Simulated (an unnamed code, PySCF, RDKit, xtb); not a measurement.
**Which structure has the formula CHAuFI?**

Task: start from the formula CHAuFI, draw up candidate structures, narrow them down in stages, and characterise the one that lies lowest at 298.15 K.

Plan: many cheap relaxations first (GFN2-xTB), then density-functional screening, relaxation at r2SCAN-D4/def2-SVP, vibrations and a final energy. The numbers are computed, not measured.

6 further runs of the same task are left out: 6 set aside as unsound or not needed.

## (1) Candidates

All bonding patterns within simple valence rules are listed by program: one Lewis structure each, at most two rings and one unusual centre or charged pair. O–O, O–halogen and N–halogen bonds and N–N–N chains are not drawn. That gives 3 candidates.

```
label          SMILES     spin
 c178  [F][Au-][CH+]I  singlet
 c403   F[C@H](I)[Au]  singlet
 c427  F[CH+][Au-][I]  singlet
```

Candidates are built by distance geometry, with a force field where one applies, in up to four conformers (letters a to d). 6 starts with atoms placed at random are added, to find patterns that the rules miss.

## (2) Search with GFN2-xTB

All 9 starts are relaxed the same way. One of them, c070 (atoms placed at random), in full:

The input, start.xyz:

```xyz
5
c070
C      1.059680    -1.042950    -1.322830
Au    -0.791120     1.346310     0.650220
F      0.922670    -0.073770     0.091530
I     -0.309070    -1.596440     0.256410
H      0.084570     1.788940    -0.696130
```

Started as:

```console
$ xtb start.xyz --gfn 2 --opt
```

The log of the run, cut to the lines that bear on the results:

```text
* xtb version 6.7.1
[...]
          :  # basis functions                  29          :
[...]
          :  # electrons                        30          :
[...]
          :  Hamiltonian                  GFN2-xTB          :
[...]
          :  net charge                          0          :
          :  unpaired electrons                  0          :
[...]
   *** convergence criteria satisfied after 28 iterations ***
[...]
   *** GEOMETRY OPTIMIZATION CONVERGED AFTER 31 ITERATIONS ***
[...]
   *** convergence criteria satisfied after 3 iterations ***
[...]
         ::                     SUMMARY                     ::
         :::::::::::::::::::::::::::::::::::::::::::::::::::::
         :: total energy             -14.949699633906 Eh    ::
         :: gradient norm              0.000353975425 Eh/a0 ::
         :: HOMO-LUMO gap              0.592136836160 eV    ::
         ::.................................................::
         :: SCC energy               -14.984792574155 Eh    ::
         :: -> isotropic ES            0.008550980516 Eh    ::
         :: -> anisotropic ES          0.003344410015 Eh    ::
         :: -> anisotropic XC         -0.000662756974 Eh    ::
         :: -> dispersion             -0.003974791869 Eh    ::
         :: repulsion energy           0.035092940249 Eh    ::
         :: add. restraining           0.000000000000 Eh    ::
         :: total charge               0.000000000000 e     ::
         :::::::::::::::::::::::::::::::::::::::::::::::::::::
[...]
        15        2.0000           -0.3880994             -10.5607 (HOMO)
        16        0.0000           -0.3663388              -9.9686 (LUMO)
[...]
     #   Z          covCN         q      C6AA      α(0)
     1   6          1.745     0.038    30.311     8.905
     2  79          1.830     0.212   277.406    31.906
     3   9          0.963    -0.083    10.090     3.753
     4  53          2.041     0.032   369.586    33.187
     5   1          0.928    -0.200    10.782     5.135
[...]
     #   Z sym  total        # sym  WBO       # sym  WBO       # sym  WBO
 ---------------------------------------------------------------------------
     1   6      2.858 --     4      1.414     3      1.232     2      0.150
     2  79      1.370 --     5      0.829     4      0.365     1      0.150
     3   9      1.386 --     1      1.232     4      0.117
     4  53      1.956 --     1      1.414     2      0.365     3      0.117
     5   1      0.960 --     2      0.829
 ---------------------------------------------------------------------------
[...]
molecular dipole:
                 x           y           z       tot (Debye)
 q only:       -0.217      -0.558       0.109
   full:       -0.010      -0.322       0.428       1.362
molecular quadrupole (traceless):
[...]
          | TOTAL ENERGY              -14.949699633906 Eh   |
          | GRADIENT NORM               0.000353975425 Eh/α |
          | HOMO-LUMO GAP               0.592136836160 eV   |
           -------------------------------------------------
[...]
```

## (3) What the search left

9 of the 9 relaxations converged; 1 ended on a minimum already found. 8 distinct structures remain:

```
label   start        SMILES after     spin  energy (kcal/mol)           note
c178a   drawn  [C][AuH]([F])[I] ‡  singlet                0.0  bonds changed
c403a   drawn       F[C@H](I)[Au]  singlet             1901.3               
c427a   drawn    [F][CH][Au][I] ‡  singlet             1909.6               
 c901  random    [F][CH][I][Au] ‡  singlet             1926.3               
 c070  random    [F][C][I][AuH] ‡  singlet             1944.8               
 c541  random    [F][I][CH][Au] ‡  singlet             1956.3               
 c863  random    [CH][I][Au][F] ‡  singlet             1958.8               
 c430  random   [FH].[I][C][Au] ‡  singlet             1979.5     fell apart
```

‡ marks the bonded skeleton alone, with all bonds drawn single: no Lewis structure was assigned that passes a check against the bond lengths.

A lead this large points to a spurious tight-binding solution for c178a, so the column means little.

## (4) Single points on the low minima

A choice of the minima (the low ones first, few conformers of a pattern, up to a cap) and the lowest that fell apart get a single point at r2SCAN-D4/def2-SVP on the tight-binding geometry. The lowest singlets are also tried as triplets at the same geometry (label ending in t). The first, c178a:

The input, input.yaml:

```yaml
crystal:
  periodic: [false, false, false]
  atoms:
    - {symbol: C, position_ang: [2.783270, -1.344696, -0.382490]}
    - {symbol: Au, position_ang: [1.654183, -0.670223, -0.901935]}
    - {symbol: F, position_ang: [1.497318, 0.719062, 0.167791]}
    - {symbol: I, position_ang: [0.075514, -1.563149, -1.306227]}
    - {symbol: H, position_ang: [1.899339, 0.446033, -1.590962]}
basis:
  gaussian: {orbitals: def2-SVP}
total_charge: 0
magnetization: {spin_polarized: false}
hamiltonian: {xc: {name: r2SCAN}, dispersion: d4}
scf: {lower_state_search: off}
```

Started as:

```console
$ dft run input.yaml --threads 2 --pin off --max-ram 4350MiB --events-out events.jsonl --progress --plain --runs-dir runs
```

The log of the run, cut to the lines that bear on the results:

```text
Warning: RAYON_NUM_THREADS=2 ignored (pool sized by the plan → 2); use --threads N
Functional definition: r2SCAN
  name "r2SCAN"
[...]
1000 factors; their error is unknown
[...]
mean field -15538.70775839 eV, -571.0369776065 hartree, gradient 5.2e-6 eV, S^2 0.000000; 0 other end points of the search recorded, 0 dependent functions left out
reference -15538.70777101 eV, -571.0369780703 hartree; 30, 30 occupied and 61, 61 virtual orbitals, 1000 factors
Total energy: -15538.74358669 eV, -571.0382942723 hartree
Checks for a lower state left out: stability, starts, cluster_reference, orbital_swaps, neighbouring_geometries, increment
```

It took 2.2 s on 2 threads of Arm Neoverse V1, shared host.

Relative energies in kcal/mol, each column from its lowest structure that stays in one piece:

```
 label              SMILES     spin  GFN2-xTB  r2SCAN-D4/def2-SVP
 c427a    [F][CH][Au][I] ‡  singlet    1909.6                 0.0
 c403a       F[C@H](I)[Au]  singlet    1901.3                11.9
c427at    [F][CH][Au][I] ‡  triplet         –                41.2
c403at       F[C@H](I)[Au]  triplet         –                64.4
  c901    [F][CH][I][Au] ‡  singlet    1926.3                68.3
 c901t    [F][CH][I][Au] ‡  triplet         –                72.6
  c430   [FH].[I][C][Au] ‡  singlet    1979.5                73.5
 c178a  [C][AuH]([F])[I] ‡  singlet       0.0               588.9
```

‡ marks the bonded skeleton alone, with all bonds drawn single: no Lewis structure was assigned that passes a check against the bond lengths.

## (5) Relaxing the best candidates

3 candidates are relaxed at r2SCAN-D4/def2-SVP (chosen among the lowest in one piece, with other spins of them). The first, c427a:

The input, input.yaml:

```yaml
crystal:
  periodic: [false, false, false]
  atoms:
    - {symbol: C, position_ang: [2.665645, -0.344562, -1.140985]}
    - {symbol: Au, position_ang: [1.241888, -0.109166, -2.449401]}
    - {symbol: F, position_ang: [2.784623, -1.371073, -0.334216]}
    - {symbol: I, position_ang: [-0.782820, 0.330395, -3.895939]}
    - {symbol: H, position_ang: [3.356966, 0.426629, -0.781822]}
basis:
  gaussian: {orbitals: def2-SVP}
total_charge: 0
hamiltonian: {xc: {name: r2SCAN}, dispersion: d4}
scf: {lower_state_search: "off"}
relax: {f_tol: 0.003}
```

Started as:

```console
$ dft run input.yaml --threads 2 --pin off --max-ram 4350MiB --events-out events.jsonl --progress --plain --runs-dir runs
```

The log of the run, cut to the lines that bear on the results:

```text
Warning: RAYON_NUM_THREADS=2 ignored (pool sized by the plan → 2); use --threads N
[...]
[... 2 set-up lines as earlier in the session ...]
[...]
1000 factors; their error is unknown
[...]
mean field -15564.25314642 eV, -571.9757533014 hartree, gradient 3.7e-6 eV, S^2 0.000000; 0 other end points of the search recorded, 0 dependent functions left out
[...]
reference -15564.25315687 eV, -571.9757536854 hartree; 30, 30 occupied and 61, 61 virtual orbitals, 1000 factors
relax step   1: F+E_penalty+E_count = -15564.27998818 eV  Δ(F+E_penalty+E_count) = +0.000e0 eV  max|allowed force component| = 7.693e-1 eV/Å  Δτ_max = 0.0000 Å  (19 SCF iters, accepted)
[...]
relax step   4: F+E_penalty+E_count = -15564.31683267 eV  Δ(F+E_penalty+E_count) = -2.861e-2 eV  max|allowed force component| = 3.180e-1 eV/Å  Δτ_max = 0.0355 Å  (21 SCF iters, accepted)
[...]
relax step  11: F+E_penalty+E_count = -15564.32925598 eV  Δ(F+E_penalty+E_count) = -1.433e-6 eV  max|allowed force component| = 3.599e-3 eV/Å  Δτ_max = 0.0005 Å  (14 SCF iters, accepted)
[...]
relax step  12: F+E_penalty+E_count = -15564.32925705 eV  Δ(F+E_penalty+E_count) = -1.064e-6 eV  max|allowed force component| = 1.093e-3 eV/Å  Δτ_max = 0.0007 Å  (14 SCF iters, accepted)
Total energy: -15564.32926757 eV, -571.9785507019 hartree
Atom 0 at     2.616316    -0.315376    -1.083129 Å, force     0.001093     0.000309     0.000787 eV/Å
Atom 1 at     1.167020    -0.072500    -2.318465 Å, force    -0.000159    -0.000162    -0.000082 eV/Å
Atom 2 at     2.820086    -1.397813    -0.386752 Å, force    -0.000200     0.000072    -0.000220 eV/Å
Atom 3 at    -0.754672     0.307291    -3.984995 Å, force    -0.000079     0.000101    -0.000104 eV/Å
Atom 4 at     3.417552     0.410621    -0.829021 Å, force    -0.000655    -0.000320    -0.000381 eV/Å
Dipole moment:     0.757059    -0.001942     0.582975 e Å
Checks for a lower state left out: stability, starts, cluster_reference, orbital_swaps, neighbouring_geometries, increment
```

Run time: 29 s. Hardware: 2 threads of Arm Neoverse V1, shared host.

Energy change by step (eV): 0.0000, 0.1990, -0.0082, -0.0368, -0.0305, -0.0423, -0.0486, -0.0490, -0.0492, -0.0493, -0.0493, -0.0493.

After the run. Bond lengths: C1–Au2 1.920 Å, C1–F3 1.303 Å, Au2–I4 2.572 Å, C1–H5 1.111 Å. Angles: C1–Au2–I4 178.7°, Au2–C1–F3 124.5°, Au2–C1–H5 127.5°, F3–C1–H5 107.9°.

## (6) Ranking at r2SCAN-D4/def2-SVP

```
 label     spin  r2SCAN-D4/def2-SVP (kcal/mol)  r2SCAN-D4/def2-SVP, relaxed (kcal/mol)  time
 c427a  singlet                            0.0                                     0.0  29 s
 c403a  singlet                           11.9                                    11.0  17 s
c427at  triplet                           41.2                                    32.5  88 s
```

c427a: Bond lengths: C1–Au2 1.920 Å, C1–F3 1.303 Å, Au2–I4 2.572 Å, C1–H5 1.111 Å. Angles: C1–Au2–I4 178.7°, Au2–C1–F3 124.5°, Au2–C1–H5 127.5°, F3–C1–H5 107.9°.

c403a: Bond lengths: C1–Au2 1.989 Å, C1–F3 1.344 Å, C1–I4 2.194 Å, C1–H5 1.102 Å. Angles: Au2–C1–F3 111.9°, Au2–C1–I4 110.5°, F3–C1–I4 109.3°, Au2–C1–H5 109.3°, F3–C1–H5 110.0°, I4–C1–H5 105.6°.

c427at: Bond lengths: C1–Au2 1.994 Å, C1–F3 1.329 Å, Au2–I4 2.605 Å, C1–H5 1.108 Å. Angles: C1–Au2–I4 147.3°, Au2–C1–F3 117.8°, Au2–C1–H5 117.5°, F3–C1–H5 112.8°.

## (7) Are they minima? Harmonic frequencies

The lowest few in one piece go on as finalists. Harmonic vibrations at r2SCAN-D4/def2-SVP test each finalist and give the zero-point energy and the thermal terms. The first, c427a:

The input, input.yaml:

```yaml
crystal:
  periodic: [false, false, false]
  atoms:
    - {symbol: C, position_ang: [2.616316, -0.315376, -1.083129]}
    - {symbol: Au, position_ang: [1.167020, -0.072500, -2.318465]}
    - {symbol: F, position_ang: [2.820086, -1.397813, -0.386752]}
    - {symbol: I, position_ang: [-0.754672, 0.307291, -3.984995]}
    - {symbol: H, position_ang: [3.417552, 0.410621, -0.829021]}
basis:
  gaussian:
    orbitals: def2-SVP
hamiltonian:
  xc: r2scan
  dispersion: d4
scf:
  lower_state_search: off
phonons: {}
```

Started as:

```console
$ dft run input.yaml --threads 2 --pin off --max-ram 4350MiB --events-out events.jsonl --progress --plain --runs-dir runs
```

The log of the run, cut to the lines that bear on the results:

```text
Warning: RAYON_NUM_THREADS=2 ignored (pool sized by the plan → 2); use --threads N
[... 2 set-up lines as earlier in the session ...]
[...]
1000 factors; their error is unknown
[...]
mean field -15564.30250049 eV, -571.9775670299 hartree, gradient 3.9e-6 eV, S^2 0.000000; 0 other end points of the search recorded, 0 dependent functions left out
[...]
reference -15564.30251102 eV, -571.9775674167 hartree; 30, 30 occupied and 61, 61 virtual orbitals, 1000 factors
[...]
1000 factors; their error is unknown
mean field -15564.30238621 eV, -571.9775628300 hartree, gradient 2.2e-6 eV, S^2 0.000000; 0 other end points of the search recorded, 0 dependent functions left out
[...]
reference -15564.30239673 eV, -571.9775632167 hartree; 30, 30 occupied and 61, 61 virtual orbitals, 1000 factors
[...]
1000 factors; their error is unknown
[...]
mean field -15564.30248543 eV, -571.9775664764 hartree, gradient 2.1e-6 eV, S^2 0.000000; 0 other end points of the search recorded, 0 dependent functions left out
[...]
reference -15564.30249595 eV, -571.9775668632 hartree; 30, 30 occupied and 61, 61 virtual orbitals, 1000 factors
Total energy: -15564.32926621 eV, -571.9785506519 hartree
Atom 0 at     2.616316    -0.315376    -1.083129 Å, force     0.001129     0.000138     0.000805 eV/Å
Atom 1 at     1.167020    -0.072500    -2.318465 Å, force    -0.000187    -0.000075    -0.000013 eV/Å
Atom 2 at     2.820086    -1.397813    -0.386752 Å, force    -0.000209     0.000189    -0.000279 eV/Å
Atom 3 at    -0.754672     0.307291    -3.984995 Å, force    -0.000067     0.000069    -0.000134 eV/Å
Atom 4 at     3.417552     0.410621    -0.829021 Å, force    -0.000666    -0.000321    -0.000378 eV/Å
Dipole moment:     0.757060    -0.001942     0.582976 e Å
Vibrations: 75.79 80.37 196.06 314.27 648.24 799.48 1264.34 1405.77 3033.77 cm⁻¹, zero-point energy 0.484660 eV
Checks for a lower state left out: stability, starts, cluster_reference, orbital_swaps, neighbouring_geometries, increment
```

It took 63 s on 2 threads of Arm Neoverse V1, shared host.

## (8) Zero-point energy and free-energy terms

At 298.15 K and 1 atm, ideal gas, rigid rotor and harmonic oscillator:

```
 label            SMILES     spin  point group  lowest mode (cm⁻¹)  zero-point (kcal/mol)  G − E (kcal/mol)
 c427a  [F][CH][Au][I] ‡  singlet           Cs                  76                   11.2              -9.5
 c403a     F[C@H](I)[Au]  singlet           C1                  96                   11.9              -9.1
c427at  [F][CH][Au][I] ‡  triplet           C1                  33                   10.2             -12.5
```

Chiral structures get −RT ln 2 for their mirror image.

‡ marks the bonded skeleton alone, with all bonds drawn single: no Lewis structure was assigned that passes a check against the bond lengths.

## (9) The final energy

Each finalist gets a single point at CCSD(T)/def2-TZVP.

c427a, CCSD(T)/def2-TZVP:

The input, input.yaml:

```yaml
crystal:
  periodic: [false, false, false]
  atoms:
    - symbol: C
      position_ang: [2.616316, -0.315376, -1.083129]
    - symbol: Au
      position_ang: [1.167020, -0.072500, -2.318465]
    - symbol: F
      position_ang: [2.820086, -1.397813, -0.386752]
    - symbol: I
      position_ang: [-0.754672, 0.307291, -3.984995]
    - symbol: H
      position_ang: [3.417552, 0.410621, -0.829021]
basis:
  gaussian: {orbitals: def2-TZVP}
correlation: {method: ccsd_t, frozen_orbitals: {H: 0, F: 1, Au: 0, I: 4, C: 1}}
```

Started as:

```console
$ dft run input.yaml --threads 2 --pin off --max-ram 4350MiB --events-out events.jsonl --progress --plain --runs-dir runs
```

The log of the run, cut to the lines that bear on the results:

```text
Warning: RAYON_NUM_THREADS=2 ignored (pool sized by the plan → 2); use --threads N
Functional definition: HF
  name "HF"
[...]
1322 factors; integrals over basis functions are off by at most 9.7e-4 eV
[...]
mean field -15493.60740757 eV, -569.3795702838 hartree, gradient 1.7e-6 eV, S^2 0.000000; 1 other end points of the search recorded, 0 dependent functions left out
6 core orbitals not correlated: weight in the atoms' cores, before any rotation towards them, 1.000 or more for the frozen orbitals, at most 0.000 for the correlated occupied ones
reference -15493.60740757 eV, -569.3795702838 hartree; 24, 24 occupied and 128, 128 virtual orbitals, 1322 factors
second order -36.65747668 eV of doubles, -0.00000000 eV of singles
cycle   1  -33.56629182 eV  change     3.1e0 eV  update   1.9e-1
[...]
cycle  14  -34.90216838 eV  change    3.5e-5 eV  update   1.5e-5
perturbative correction -1.11021982 eV, -0.0407998257 hartree
Total energy: -15529.61979576 eV, -570.7030011399 hartree
```

Wall time 2.4 min (2 threads of Arm Neoverse V1, shared host); peak memory 1.8 GiB.

## (10) c403a at CCSD(T)/def2-TZVP

The input, input.yaml:

```yaml
crystal:
  periodic: [false, false, false]
  atoms:
    - {symbol: C, position_ang: [-0.923120, -1.674903, -1.399807]}
    - {symbol: Au, position_ang: [-1.642054, -2.970491, -0.072395]}
    - {symbol: F, position_ang: [-1.904176, -1.061771, -2.084584]}
    - {symbol: I, position_ang: [0.423806, -2.683582, -2.806877]}
    - {symbol: H, position_ang: [-0.302318, -0.927958, -0.879839]}
basis:
  gaussian: {orbitals: def2-TZVP}
correlation: {method: ccsd_t, frozen_orbitals: {H: 0, F: 1, Au: 0, I: 4, C: 1}}
```

Started as:

```console
$ dft run input.yaml --threads 2 --pin off --max-ram 4350MiB --events-out events.jsonl --progress --plain --runs-dir runs
```

The log of the run, cut to the lines that bear on the results:

```text
Warning: RAYON_NUM_THREADS=2 ignored (pool sized by the plan → 2); use --threads N
[... 2 set-up lines as earlier in the session ...]
[...]
1324 factors; integrals over basis functions are off by at most 8.5e-4 eV
[...]
mean field -15492.86863794 eV, -569.3524210008 hartree, gradient 4.5e-6 eV, S^2 0.000000; 0 other end points of the search recorded, 0 dependent functions left out
6 core orbitals not correlated: weight in the atoms' cores, before any rotation towards them, 1.000 or more for the frozen orbitals, at most 0.000 for the correlated occupied ones
reference -15492.86863794 eV, -569.3524210008 hartree; 24, 24 occupied and 128, 128 virtual orbitals, 1324 factors
second order -36.92207150 eV of doubles, -0.00000000 eV of singles
cycle   1  -33.92585241 eV  change     3.0e0 eV  update   1.8e-1
[...]
cycle  13  -35.19543658 eV  change   -3.6e-5 eV  update   1.4e-5
perturbative correction -1.10333097 eV, -0.0405466654 hartree
Total energy: -15529.16740550 eV, -570.6863761043 hartree
```

It took 2.4 min on 2 threads of Arm Neoverse V1, shared host; peak memory 1.8 GiB.

Not all finalists finished at this level, so the ranking falls back on r2SCAN-D4/def2-SVP.

## (11) Putting it together

Energies in kcal/mol from c427a; G adds the thermal terms to the r2SCAN-D4/def2-SVP energy. The columns left of the relaxed level are at the tight-binding geometries.

```
 label            SMILES     spin  r2SCAN-D4/def2-SVP  r2SCAN-D4/def2-SVP, relaxed     G  share at equilibrium     T1
 c427a  [F][CH][Au][I] ‡  singlet                 0.0                          0.0   0.0               100.0 %  0.023
 c403a     F[C@H](I)[Au]  singlet                11.9                         11.0  11.4               < 0.1 %  0.024
c427at  [F][CH][Au][I] ‡  triplet                41.2                         32.5  29.5               < 0.1 %      –
```

‡ marks the bonded skeleton alone, with all bonds drawn single: no Lewis structure was assigned that passes a check against the bond lengths.

Lowest found: c427a, `[F][CH][Au][I]` ‡, a singlet of point group Cs. Bond lengths: C1–Au2 1.920 Å, C1–F3 1.303 Å, Au2–I4 2.572 Å, C1–H5 1.111 Å. Angles: C1–Au2–I4 178.7°, Au2–C1–F3 124.5°, Au2–C1–H5 127.5°, F3–C1–H5 107.9°.

```xyz
5

C     2.6163   -0.3154   -1.0831
Au    1.1670   -0.0725   -2.3185
F     2.8201   -1.3978   -0.3868
I    -0.7547    0.3073   -3.9850
H     3.4176    0.4106   -0.8290
```

‡ marks the bonded skeleton alone, with all bonds drawn single: no Lewis structure was assigned that passes a check against the bond lengths.

[end of part 1 of 2]
